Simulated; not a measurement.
# BaB: one candidate of a structure search

The task: take a trial cell of BaB to zero force and stress.

Computed with an electronic-structure code (DFT PBE, scalar-relativistic, plane waves, PAW, unless a step's input says otherwise).

**1. The starting structure**

The structure is trigonal, space group R-3m (No. 166). The conventional cell has a = 5.326 Å, b = 5.326 Å, c = 10.733 Å, α = 90.00°, β = 90.00°, γ = 120.00°. Around Ba (site symmetry 3m) lie 4 Ba at 2.97 to 3.13 Å and 7 B at 3.09 to 3.28 Å. Around B (site symmetry 3m) lie 1 B at 1.20 Å.

As a file:

```
CELL_PARAMETERS angstrom
2.66304 1.53751 3.57777
-2.66304 1.53751 3.57777
0.00000 -3.07501 3.57777
ATOMIC_POSITIONS crystal
Ba 0.63845 0.63845 0.63845
Ba 0.36155 0.36155 0.36155
B 0.94427 0.94427 0.94427
B 0.05573 0.05573 0.05573
```

Recipe of the guess: random cell by space group and Wyckoff sites (R-3m, No. 166). Its size is a rough estimate.

**2. The guess as it stands, on a coarse mesh**

input.yaml reads:

```yaml
crystal:
  lattice:
    - [2.6630388, 1.53750617, 3.57777158]
    - [-2.6630388, 1.53750617, 3.57777158]
    - [0.0, -3.07501233, 3.57777158]
  atoms:
    - { symbol: Ba, position: [0.63845141, 0.63845141, 0.63845141] }
    - { symbol: Ba, position: [0.36154859, 0.36154859, 0.36154859] }
    - { symbol: B, position: [0.94427461, 0.94427461, 0.94427461] }
    - { symbol: B, position: [0.05572539, 0.05572539, 0.05572539] }
basis:
  ecutwfc: 420
kpoints:
  mp_grid: { grid: [6, 6, 6] }
hamiltonian:
  xc: pbe
scf:
  occupations: { method: gaussian, width: 0.1 }
  lower_state_search: "off"
output:
  forces: true
  stress: true
  eigenvalues: true
```

Run with:

```bash
> dft run input.yaml --threads 1 --pin off --max-ram 2560MiB --backend cpu --events-out ev --progress --plain --runs-dir out
```

The log of the run, cut to the lines that bear on the results:

```text
Warning: RAYON_NUM_THREADS=1 ignored (pool sized by the plan → 1); use --threads N
[...]
Pseudopotentials: kind: paw
Pseudopotential: Ba, paw, valence charge 10, recommended cutoff 420 eV (normal), Ba.paw
Pseudopotential: B, paw, valence charge 3, recommended cutoff 420 eV (normal), B.paw
Functional definition: PBE
[...]
Crystal: 4 atoms, lattice volume = 87.894 Å³
Basis set: ecut = 420 eV, 1703 PW (Γ), exchange–correlation on 64×64×64 points (8 copies of the dense FFT grid, shifted against one another)
Bands: 17, of which v1, the nominal top of the filled ones, is band 13 counted from 1 (12 counted from 0)
Symmetry: 12 space group operations
Space group: R-3m (ITA 166), of the structure as read, at distance tolerance 4.4e-5 Å
[...]
E sigma→0 (E₀):  -12204.859473 eV
Entropy (-TS):   -0.008176 eV (-2.044 meV/atom)
Fermi energy:    10.097015 eV
[...]
--- Forces (eV/Å), atoms counted from 1 ---
  atom   1  Ba     0.00000000     0.00000000     1.74219292
  atom   2  Ba     0.00000000    -0.00000000    -1.74219292
  atom   3  B     -0.00000000    -0.00000001   -21.85747679
  atom   4  B     -0.00000000     0.00000001    21.85747679
[...]
--- Stress (GPa, compression-positive) ---
        2.933666       0.000000       0.000000
        0.000000       2.933666       0.000000
        0.000000       0.000000      54.807117
  P = ⅓ Tr σ = 20.2248 GPa (202.248 kbar)
--- Band table (eV; the first three rows and the last of 32) ---
  k-point 0: bands = ["-18.8503", "-17.4675", "-4.4932", "-4.3925", "-4.3925", "-2.7579", "-2.7579", "-2.5071", "1.7157", "8.1884", "8.3969", "8.3969", "9.4840", "10.5298", "10.5298", "11.3597", "11.3597"]
[...]
```

Run time: 1.9 s. Hardware: 1 thread of Intel Xeon Platinum 8488C (Sapphire Rapids), shared host; peak memory 0.38 GiB.

From the probe: pressure 20.2 GPa, largest force 21.86 eV/Å, gap on this mesh none (metal). A cheap, loose relaxation comes first.

**3. Coarse relaxation**

input.yaml, as its differences from that of step 2:

```diff
@@ -23 +23,6 @@
   eigenvalues: true
+relax:
+  adjacent_minimum: "off"
+  f_tol: 0.04
+  max_steps: 70
+  cell: { stress_tol: 0.4 }
```

Run with:

```bash
> dft run input.yaml --threads 1 --pin off --max-ram 2560MiB --backend cpu --events-out ev --progress --plain --runs-dir out
```

The log of the run:

```text
Warning: RAYON_NUM_THREADS=1 ignored (pool sized by the plan → 1); use --threads N
Engine: dft, x86_64-unknown-linux-gnu
[... 4 set-up lines as earlier in the session ...]
  parameter kappa = 0.804
  parameter beta = 0.06672455060314922
  exchange = pbe_x(kappa = kappa, mu = beta*pi^2/3)
  correlation = pbe_c(beta = beta)
Crystal: 4 atoms, lattice volume = 87.894 Å³
Basis set: ecut = 420 eV, 1703 PW (Γ), exchange–correlation on 64×64×64 points (8 copies of the dense FFT grid, shifted against one another)
Bands: 17, of which v1, the nominal top of the filled ones, is band 13 counted from 1 (12 counted from 0)
[... 2 set-up lines as earlier in the session ...]
k-points: 32 of 216
Non-local potential: Ba, projectors of the file, l = 0: 3, l = 1: 2, l = 2: 2, l = 3: 2
Non-local potential: B, projectors of the file, l = 0: 2, l = 1: 2, l = 2: 1
PAW form: soft (Blöchl's): semilocal exchange-correlation on the pseudo side does not see the compensation charge
PAW one-centre angular grid: Ba, 194 points (default); XC on 64 Gauss nodes
PAW one-centre angular grid: B, 110 points (default); XC on 64 Gauss nodes
Initial density: superposition of atomic densities (neutral atoms: chi_scale 0, normalization atom), corrected by the library's trained network
Initial wavefunctions: pseudopotential atomic-orbital guess
Functional: x = pbe(κ = 0.804, μ = 0.2195149727645171), c = pbe(β = 0.06672455060314922)
SCF iter   1: F=—  HF=-12204.888046 eV  |F-HF|=—  |Δ(HF+E_count)|=         —  Δρ=8.23e-3  dr2=1.02e-1  ethr=1.77e-3  ⟨swp⟩=8.9  Hψ=3788  notcnv=0
preconditioner: auto → Kerker (q_TF=auto, 2.227 Å⁻¹)  [metal: Δε(μ)=0.093 eV  Ē_g=10.782 eV  σ=0.100 eV  W_gap=0.44  n_scr=14 (ndim 8)  ℏωp=18.6 eV  f_vac=0.000  D(μ)=1.60/eV (n_scr^D=14)]
SCF iter   2: F=—  HF=-12204.868687 eV  |F-HF|=—  |Δ(HF+E_count)|=   1.94e-2  Δρ=4.33e-3  dr2=2.23e-2  ethr=3.93e-4  ⟨swp⟩=1.3  Hψ=815  notcnv=0
SCF iter   3: F=—  HF=-12204.864148 eV  |F-HF|=—  |Δ(HF+E_count)|=   4.54e-3  Δρ=1.22e-3  dr2=2.86e-3  ethr=8.59e-5  ⟨swp⟩=2.0  Hψ=646  notcnv=0
SCF iter   4: F=—  HF=-12204.863551 eV  |F-HF|=—  |Δ(HF+E_count)|=   5.96e-4  Δρ=3.87e-4  dr2=2.00e-4  ethr=1.10e-5  ⟨swp⟩=2.0  Hψ=675  notcnv=0
SCF iter   5: F=—  HF=-12204.863557 eV  |F-HF|=—  |Δ(HF+E_count)|=   5.28e-6  Δρ=7.74e-5  dr2=4.80e-6  ethr=7.71e-7  ⟨swp⟩=2.7  Hψ=970  notcnv=0
SCF iter   6: F=—  HF=-12204.863561 eV  |F-HF|=—  |Δ(HF+E_count)|=   3.79e-6  Δρ=1.19e-5  dr2=1.30e-7  ethr=1.85e-8  ⟨swp⟩=2.3  Hψ=879  notcnv=0
SCF iter   7: F=-12204.863561 eV  HF=-12204.863561 eV  |F-HF|=3.56e-9  |Δ(HF+E_count)|=   6.95e-8  Δρ=3.04e-6  dr2=7.14e-9  ethr=3.85e-10  ⟨swp⟩=6.6  Hψ=2867  notcnv=0
SCF 1 converged in 7 iterations: F = -12204.863561 eV  dr2 = 7.14e-9
relax step   1: F+E_penalty+E_count = -12204.86356058 eV  Δ(F+E_penalty+E_count) = +0.000e0 eV  max|allowed force component| = 2.186e1 eV/Å  Δτ_max = 0.0000 Å  P = +20.225 GPa  Ω = 87.894 Å³  (7 SCF iters, dr2 threshold 1.00e-7 eV, accepted)
Crystal: 4 atoms, lattice volume = 92.329 Å³
Basis set: ecut = 420 eV, 1765 PW (Γ), exchange–correlation on 64×64×64 points (8 copies of the dense FFT grid, shifted against one another)
Initial density: handed on by an earlier stage of this run
Initial wavefunctions: those handed on with the density
SCF iter   1: F=—  HF=-12208.284928 eV  |F-HF|=—  |Δ(HF+E_count)|=         —  Δρ=3.55e-2  dr2=1.74e0  ethr=3.10e-3  ⟨swp⟩=7.2  Hψ=3540  notcnv=0
preconditioner: auto → Kerker (q_TF=auto, 2.209 Å⁻¹)  [metal: Δε(μ)=0.038 eV  Ē_g=10.528 eV  σ=0.100 eV  W_gap=0.21  n_scr=14 (ndim 8)  ℏωp=18.1 eV  f_vac=0.000  D(μ)=2.55/eV (n_scr^D=14)]
SCF iter   2: F=—  HF=-12207.887761 eV  |F-HF|=—  |Δ(HF+E_count)|=   3.97e-1  Δρ=1.28e-2  dr2=1.85e-1  ethr=3.10e-3  ⟨swp⟩=2.5  Hψ=1096  notcnv=0  defer=5
SCF iter   3: F=—  HF=-12207.838489 eV  |F-HF|=—  |Δ(HF+E_count)|=   4.93e-2  Δρ=4.25e-3  dr2=2.92e-2  ethr=7.13e-4  ⟨swp⟩=2.0  Hψ=730  notcnv=0  defer=5
SCF iter   4: F=—  HF=-12207.832156 eV  |F-HF|=—  |Δ(HF+E_count)|=   6.33e-3  Δρ=1.03e-3  dr2=1.37e-3  ethr=1.12e-4  ⟨swp⟩=2.7  Hψ=1185  notcnv=0  defer=2
SCF iter   5: F=—  HF=-12207.832315 eV  |F-HF|=—  |Δ(HF+E_count)|=   1.59e-4  Δρ=3.57e-4  dr2=2.71e-4  ethr=5.27e-6  ⟨swp⟩=2.1  Hψ=865  notcnv=0  defer=2
SCF iter   6: F=—  HF=-12207.832284 eV  |F-HF|=—  |Δ(HF+E_count)|=   3.05e-5  Δρ=5.81e-5  dr2=2.85e-6  ethr=1.04e-6  ⟨swp⟩=2.0  Hψ=696  notcnv=0  defer=2
SCF iter   7: F=-12207.832287 eV  HF=-12207.832287 eV  |F-HF|=3.64e-8  |Δ(HF+E_count)|=   2.77e-6  Δρ=9.89e-6  dr2=9.32e-8  ethr=1.54e-9  ⟨swp⟩=9.1  Hψ=3638  notcnv=0
SCF 2 converged in 7 iterations: F = -12207.832287 eV  dr2 = 9.32e-8
relax step   2: F+E_penalty+E_count = -12207.83228715 eV  Δ(F+E_penalty+E_count) = -2.969e0 eV  max|allowed force component| = 5.371e0 eV/Å  Δτ_max = 0.1950 Å  P = +7.383 GPa  Ω = 92.329 Å³  energy of the carried Pulay correction = -1.530e-3 eV  (7 SCF iters, dr2 threshold 4.00e-7 eV, accepted)
Crystal: 4 atoms, lattice volume = 100.255 Å³
Basis set: ecut = 420 eV, 1969 PW (Γ), exchange–correlation on 64×64×64 points (8 copies of the dense FFT grid, shifted against one another)
iter 1 solved again at ethr=1.56e-3 eV; its pass at ethr=3.10e-3 eV (dr2=4.07e-1 eV) is discarded
SCF iter   1: F=—  HF=-12208.394403 eV  |F-HF|=—  |Δ(HF+E_count)|=         —  Δρ=1.38e-2  dr2=4.10e-1  ethr=1.56e-3  ⟨swp⟩=1.0  Hψ=4481  notcnv=0
preconditioner: auto → Kerker (q_TF=auto, 2.179 Å⁻¹)  [metal: Δε(μ)=0.026 eV  Ē_g=10.366 eV  σ=0.100 eV  W_gap=0.14  n_scr=14 (ndim 8)  ℏωp=17.4 eV  f_vac=0.000  D(μ)=3.28/eV (n_scr^D=20)]
SCF iter   2: F=—  HF=-12208.306181 eV  |F-HF|=—  |Δ(HF+E_count)|=   8.82e-2  Δρ=6.24e-3  dr2=7.25e-2  ethr=1.56e-3  ⟨swp⟩=2.2  Hψ=732  notcnv=0
SCF iter   3: F=—  HF=-12208.283830 eV  |F-HF|=—  |Δ(HF+E_count)|=   2.24e-2  Δρ=1.98e-3  dr2=8.87e-3  ethr=2.79e-4  ⟨swp⟩=2.4  Hψ=1160  notcnv=0
SCF iter   4: F=—  HF=-12208.281280 eV  |F-HF|=—  |Δ(HF+E_count)|=   2.55e-3  Δρ=6.07e-4  dr2=5.78e-4  ethr=3.41e-5  ⟨swp⟩=2.2  Hψ=780  notcnv=0  defer=1
SCF iter   5: F=—  HF=-12208.281277 eV  |F-HF|=—  |Δ(HF+E_count)|=   3.45e-6  Δρ=1.18e-4  dr2=2.03e-5  ethr=2.22e-6  ⟨swp⟩=2.8  Hψ=988  notcnv=0  defer=1
SCF iter   6: F=—  HF=-12208.281284 eV  |F-HF|=—  |Δ(HF+E_count)|=   7.33e-6  Δρ=3.55e-5  dr2=2.02e-6  ethr=7.82e-8  ⟨swp⟩=2.2  Hψ=963  notcnv=0  defer=1
SCF iter   7: F=-12208.281284 eV  HF=-12208.281284 eV  |F-HF|=7.98e-9  |Δ(HF+E_count)|=   4.18e-7  Δρ=9.19e-6  dr2=1.40e-7  ethr=1.54e-9  ⟨swp⟩=8.8  Hψ=3711  notcnv=0
SCF 3 converged in 7 iterations: F = -12208.281284 eV  dr2 = 1.40e-7
relax step   3: F+E_penalty+E_count = -12208.28128446 eV  Δ(F+E_penalty+E_count) = -4.490e-1 eV  max|allowed force component| = 2.126e0 eV/Å  Δτ_max = 0.0536 Å  P = +1.672 GPa  Ω = 100.255 Å³  energy of the carried Pulay correction = -4.085e-3 eV  (7 SCF iters, dr2 threshold 4.00e-7 eV, accepted)
[... from here on, the SCF cycles and remarks between the steps are left out ...]
relax step   4: F+E_penalty+E_count = -12208.38034867 eV  Δ(F+E_penalty+E_count) = -9.906e-2 eV  max|allowed force component| = 5.389e-1 eV/Å  Δτ_max = 0.0961 Å  P = +0.611 GPa  Ω = 103.076 Å³  energy of the carried Pulay correction = -4.944e-3 eV  (7 SCF iters, dr2 threshold 4.00e-7 eV, accepted)
relax step   5: F+E_penalty+E_count = -12208.40462264 eV  Δ(F+E_penalty+E_count) = -2.427e-2 eV  max|allowed force component| = 9.668e-2 eV/Å  Δτ_max = 0.0519 Å  P = -0.154 GPa  Ω = 105.707 Å³  energy of the carried Pulay correction = -5.722e-3 eV  (7 SCF iters, dr2 threshold 4.00e-7 eV, accepted)
relax step   6: F+E_penalty+E_count = -12208.43444588 eV  Δ(F+E_penalty+E_count) = -2.982e-2 eV  max|allowed force component| = 2.503e-1 eV/Å  Δτ_max = 0.0980 Å  P = -0.266 GPa  Ω = 108.233 Å³  energy of the carried Pulay correction = -6.451e-3 eV  (7 SCF iters, dr2 threshold 4.00e-7 eV, accepted)
relax step   7: F+E_penalty+E_count = -12208.53317683 eV  Δ(F+E_penalty+E_count) = -9.873e-2 eV  max|allowed force component| = 4.485e-1 eV/Å  Δτ_max = 0.1438 Å  P = -0.334 GPa  Ω = 112.445 Å³  energy of the carried Pulay correction = -7.624e-3 eV  (7 SCF iters, dr2 threshold 4.00e-7 eV, accepted)
relax step   8: F+E_penalty+E_count = -12208.74348146 eV  Δ(F+E_penalty+E_count) = -2.103e-1 eV  max|allowed force component| = 5.097e-1 eV/Å  Δτ_max = 0.1714 Å  P = +0.023 GPa  Ω = 116.303 Å³  energy of the carried Pulay correction = -8.658e-3 eV  (7 SCF iters, dr2 threshold 4.00e-7 eV, accepted)
relax step   9: F+E_penalty+E_count = -12208.94946404 eV  Δ(F+E_penalty+E_count) = -2.060e-1 eV  max|allowed force component| = 7.211e-2 eV/Å  Δτ_max = 0.1133 Å  P = +0.299 GPa  Ω = 118.801 Å³  energy of the carried Pulay correction = -9.307e-3 eV  (8 SCF iters, dr2 threshold 4.00e-7 eV, accepted)
relax step  10: F+E_penalty+E_count = -12209.12524501 eV  Δ(F+E_penalty+E_count) = -1.758e-1 eV  max|allowed force component| = 7.418e-1 eV/Å  Δτ_max = 0.0588 Å  P = +0.404 GPa  Ω = 119.246 Å³  energy of the carried Pulay correction = -9.421e-3 eV  (8 SCF iters, dr2 threshold 4.00e-7 eV, accepted)
relax step  11: F+E_penalty+E_count = -12209.30438220 eV  Δ(F+E_penalty+E_count) = -1.791e-1 eV  max|allowed force component| = 5.094e-1 eV/Å  Δτ_max = 0.0813 Å  P = +0.658 GPa  Ω = 118.194 Å³  energy of the carried Pulay correction = -9.150e-3 eV  (7 SCF iters, dr2 threshold 4.00e-7 eV, accepted)
relax step  12: F+E_penalty+E_count = -12209.41533486 eV  Δ(F+E_penalty+E_count) = -1.110e-1 eV  max|allowed force component| = 1.902e-1 eV/Å  Δτ_max = 0.0522 Å  P = +0.419 GPa  Ω = 117.697 Å³  energy of the carried Pulay correction = -9.022e-3 eV  (7 SCF iters, dr2 threshold 4.00e-7 eV, accepted)
relax step  13: F+E_penalty+E_count = -12209.45727021 eV  Δ(F+E_penalty+E_count) = -4.194e-2 eV  max|allowed force component| = 2.096e-2 eV/Å  Δτ_max = 0.0381 Å  P = +0.012 GPa  Ω = 117.560 Å³  energy of the carried Pulay correction = -8.986e-3 eV  (6 SCF iters, dr2 threshold 4.00e-7 eV, accepted)
relax step  14: F+E_penalty+E_count = -12209.68136057 eV  Δ(F+E_penalty+E_count) = -2.241e-1 eV  max|allowed force component| = 3.369e-1 eV/Å  Δτ_max = 0.0000 Å  P = +1.290 GPa  Ω = 117.560 Å³  stress off target by 3.27e0 GPa  SCF on the basis re-selected at this cell (its energy is not comparable with the rows above)  (7 SCF iters)
relax step  15: F+E_penalty+E_count = -12209.76464297 eV  Δ(F+E_penalty+E_count) = -8.328e-2 eV  max|allowed force component| = 1.673e-1 eV/Å  Δτ_max = 0.0288 Å  P = +0.794 GPa  Ω = 119.884 Å³  energy of the carried Pulay correction = -6.573e-4 eV  (6 SCF iters, dr2 threshold 4.00e-7 eV, accepted)
relax step  16: F+E_penalty+E_count = -12209.80923020 eV  Δ(F+E_penalty+E_count) = -4.459e-2 eV  max|allowed force component| = 8.112e-2 eV/Å  Δτ_max = 0.0262 Å  P = +0.298 GPa  Ω = 122.132 Å³  energy of the carried Pulay correction = -1.369e-3 eV  (6 SCF iters, dr2 threshold 4.00e-7 eV, accepted)
relax step  17: F+E_penalty+E_count = -12209.74285260 eV  Δ(F+E_penalty+E_count) = +6.638e-2 eV  max|allowed force component| = 5.614e-1 eV/Å  Δτ_max = 0.0798 Å  P = +0.469 GPa  Ω = 123.216 Å³  energy of the carried Pulay correction = -1.789e-3 eV  (7 SCF iters, dr2 threshold 4.00e-7 eV, rejected (line search))
relax step  18: F+E_penalty+E_count = -12209.81897185 eV  Δ(F+E_penalty+E_count) = -9.742e-3 eV  max|allowed force component| = 2.591e-2 eV/Å  Δτ_max = 0.0084 Å  P = +0.129 GPa  Ω = 123.000 Å³  energy of the carried Pulay correction = -1.674e-3 eV  (9 SCF iters, accepted)
relax step  19: F+E_penalty+E_count = -12209.82140164 eV  Δ(F+E_penalty+E_count) = -2.430e-3 eV  max|allowed force component| = 4.180e-3 eV/Å  Δτ_max = 0.0076 Å  P = -0.017 GPa  Ω = 123.793 Å³  energy of the carried Pulay correction = -1.966e-3 eV  (5 SCF iters, dr2 threshold 4.00e-7 eV, accepted)
Basis set: ecut = 420 eV, 2455 PW (Γ), exchange–correlation on 90×90×90 points (8 copies of the dense FFT grid, shifted against one another)
iter 1 solved again at ethr=2.59e-7 eV; its pass at ethr=3.10e-3 eV (dr2=6.73e-5 eV) is discarded
SCF iter   1: F=—  HF=-12209.825419 eV  |F-HF|=—  |Δ(HF+E_count)|=         —  Δρ=1.89e-4  dr2=5.06e-6  ethr=2.59e-7  ⟨swp⟩=3.2  Hψ=4976  notcnv=0
preconditioner: auto → Resta (q_TF=auto, 2.103 Å⁻¹)  ε∞=3.4  [insulator: Δε(μ)=0.562 eV  Ē_g=10.102 eV  σ=0.100 eV  W_gap=1.00  n_scr=20 (ndim 8)  ℏωp=15.7 eV  f_vac=0.023  D(μ)=0.00/eV (n_scr^D=0)  ε∞_Penn≈3.4]
SCF iter   2: F=—  HF=-12209.825450 eV  |F-HF|=—  |Δ(HF+E_count)|=   3.11e-5  Δρ=1.01e-4  dr2=1.46e-6  ethr=1.95e-8  ⟨swp⟩=2.0  Hψ=709  notcnv=0
SCF iter   3: F=—  HF=-12209.825430 eV  |F-HF|=—  |Δ(HF+E_count)|=   1.95e-5  Δρ=8.77e-6  dr2=1.37e-7  ethr=5.61e-9  ⟨swp⟩=2.4  Hψ=917  notcnv=0
SCF iter   4: F=—  HF=-12209.825430 eV  |F-HF|=—  |Δ(HF+E_count)|=   2.29e-8  Δρ=1.72e-6  dr2=4.84e-9  ethr=5.27e-10  ⟨swp⟩=2.0  Hψ=726  notcnv=0
SCF iter   5: F=-12209.825430 eV  HF=-12209.825430 eV  |F-HF|=5.73e-10  |Δ(HF+E_count)|=   4.38e-9  Δρ=4.05e-7  dr2=5.65e-10  ethr=9.85e-12  ⟨swp⟩=5.8  Hψ=2528  notcnv=0
SCF 20 converged in 5 iterations: F = -12209.825430 eV  dr2 = 5.65e-10
relax step  20: F+E_penalty+E_count = -12209.82543048 eV  Δ(F+E_penalty+E_count) = -4.029e-3 eV  max|allowed force component| = 1.030e-2 eV/Å  Δτ_max = 0.0000 Å  P = +0.002 GPa  Ω = 123.793 Å³  stress off target by 4.91e-2 GPa  SCF on the basis re-selected at this cell (its energy is not comparable with the rows above)  (5 SCF iters)
basis re-selected at this cell: Δ(F+E_penalty+E_count) = -4.029e-3 eV, ΔP = +0.019 GPa vs the last step (what re-selecting the basis moved, of the pressure what is left beyond the Pulay correction that the steps carried, after the strain that the cell walked since its last selection, with what the two solves' SCF thresholds leave and, on support functions, any second-order correction that the steps lacked; it is no measure of the basis error at this ecutwfc). The dense FFT grid was sized anew with the basis: this SCF ran on 45×45×45 points, the steps before it on 40×40×40, so part of this shift can come from that change (see relax.cell in the input reference). This SCF's stress stands 4.91e-2 GPa from its target on what of the cell is left free (relax.cell.stress_tol is 4.00e-1 GPa) and its largest allowed force component is 1.03e-2 eV/Å (relax.f_tol is 4.00e-2 eV/Å): within both
SCF converged after 5 iterations
Free energy (F): -12209.825430 eV
Harris-Foulkes:  -12209.825430 eV  (|F-HF|=5.73e-10)
Internal energy: -12209.825429 eV  (E = F + TS)
E sigma→0 (E₀):  -12209.825430 eV
Entropy (-TS):   -0.000002 eV (-0.000 meV/atom)
Fermi energy:    6.577089 eV
--- Per-component energies (eV) ---
  E_band       = -122.300920
  E_kinetic    = 425.189882
  E_local      = -753.767003  (includes V_loc(G=0)·N_el)
  E_nonlocal   = 139.916463
  E_hartree    = 243.370311
  E_xc         = -397.395427
  E_vxc        = -343.480702  (∫ρ·V_xc dr)
  E_paw        = -10608.860455  (= ΣΔE_a)
  E_vpaw       = -76.900497  (= ΣTr[D̂ρ^β])
  E_aug_tail   = -0.000008  (compensation charges beyond the density's cutoff)
  E_ewald      = -1258.279191
  E_smearing   = -0.000002  (= −TS)
  E_closure    = -0.000000  (closes the sum)
  Σ components = -12209.825430   (vs F -12209.825430, Δ=0.00e0)
--- Forces (eV/Å), atoms counted from 1 ---
  atom   1  Ba     0.00000000    -0.00000000    -0.00466800
  atom   2  Ba    -0.00000000     0.00000000     0.00466800
  atom   3  B      0.00000000    -0.00000000    -0.01030423
  atom   4  B      0.00000000     0.00000000     0.01030423
  max |Σ_I F_I| component: 1.79e-17 eV/Å
--- Stress (GPa, compression-positive) ---
       -0.021497       0.000000      -0.000000
        0.000000      -0.021497       0.000000
       -0.000000       0.000000       0.049098
  P = ⅓ Tr σ = 0.0020 GPa (0.020 kbar)
--- Band table (eV; the first three rows and the last of 32) ---
  k-point 0: bands = ["-21.3145", "-21.1722", "-6.9079", "-6.6010", "-6.6010", "-6.3015", "-6.3015", "-6.1673", "-0.7468", "3.5060", "5.1331", "5.1331", "5.3254", "7.4229", "7.4229", "9.2781", "10.3087"]
  k-point 1: bands = ["-21.3035", "-21.1803", "-6.8586", "-6.6229", "-6.5921", "-6.3790", "-6.3329", "-6.2178", "-0.6382", "3.6770", "4.8116", "5.2882", "5.8909", "7.4014", "7.6753", "8.9666", "9.8254"]
  k-point 2: bands = ["-21.2746", "-21.2033", "-6.7261", "-6.6608", "-6.5602", "-6.5293", "-6.4093", "-6.3530", "-0.4525", "4.0336", "4.9746", "5.6346", "6.1985", "7.5152", "8.1802", "8.3646", "10.0180"]
  k-point 31: bands = ["-21.2517", "-21.2360", "-6.5873", "-6.5709", "-6.4835", "-6.4835", "-6.4317", "-6.4317", "-0.5249", "3.5163", "5.4672", "5.4672", "5.9429", "7.7846", "7.7846", "8.8528", "9.1958"]
--- Relaxed structure (18 steps of the walk, 17 accepted, 2 SCFs on fresh bases) ---
  F+E_penalty+E_count = -12209.82543048 eV   max|allowed force component| = 1.030e-2 eV/Å   (the final SCF, on the basis selected at the relaxed cell)
  cell:  # Å, volume = 123.7927 Å³
    - [2.531145855223823, 1.4613577434700802, 5.577889548778532]
    - [-2.531145855223823, 1.4613577434700802, 5.577889548778532]
    - [4.912148140913252e-33, -2.922715479144959, 5.577889550820806]
  atoms:
    - { symbol: Ba, position: [0.7516502451334406, 0.7516502451334406, 0.7516502451334406] }
    - { symbol: Ba, position: [0.24834975486655964, 0.24834975486655964, 0.24834975486655966] }
    - { symbol: B, position: [0.9538240727807266, 0.9538240727807266, 0.9538240727807267] }
    - { symbol: B, position: [0.04617592721927332, 0.04617592721927332, 0.04617592721927333] }
```

It took 47 s on 1 thread of Intel Xeon Platinum 8488C (Sapphire Rapids), shared host; peak memory 0.47 GiB.

Step by step:

```csv
step,energy from step 1 (eV/cell),largest force component (eV/Å),pressure (GPa),volume (Å³)
1,0.0000,21.8575,20.22,87.89
2,-2.9687,5.3711,7.38,92.33
3,-3.4177,2.1261,1.67,100.25
4,-3.5168,0.5389,0.61,103.08
5,-3.5411,0.0967,-0.15,105.71
6,-3.5709,0.2503,-0.27,108.23
7,-3.6696,0.4485,-0.33,112.44
8,-3.8799,0.5097,0.02,116.30
9,-4.0859,0.0721,0.30,118.80
10,-4.2617,0.7418,0.40,119.25
11,-4.4408,0.5094,0.66,118.19
12,-4.5518,0.1902,0.42,117.70
13,-4.5937,0.0210,0.01,117.56
14,-4.8178,0.3369,1.29,117.56
15,-4.9011,0.1673,0.79,119.88
16,-4.9457,0.0811,0.30,122.13
17,-4.8793,0.5614,0.47,123.22
18,-4.9554,0.0259,0.13,123.00
19,-4.9578,0.0042,-0.02,123.79
20,-4.9619,0.0103,0.00,123.79
```

Step 1 is the start. Steps 14, 20 each repeat the geometry before them on a plane-wave basis chosen anew, so the energy can jump there without any move. Step 17 was tried and not accepted.

Lengths and angles in the start's conventional setting:

|  | before | after | change |
| --- | --- | --- | --- |
| a (Å) | 5.326 | 5.062 | -5.0 % |
| b (Å) | 5.326 | 5.062 | -5.0 % |
| c (Å) | 10.733 | 16.734 | +55.9 % |
| volume (Å³/atom) | 21.97 | 30.95 | +40.8 % |
| shortest distance (Å) | 1.196 | 1.545 | +29.2 % |
| space group (0.01 Å) | R-3m | R-3m | same |

The run keeps the 12 symmetry operations of the start, so it could not have lowered the symmetry.

(Continued in part 2 of 2.)
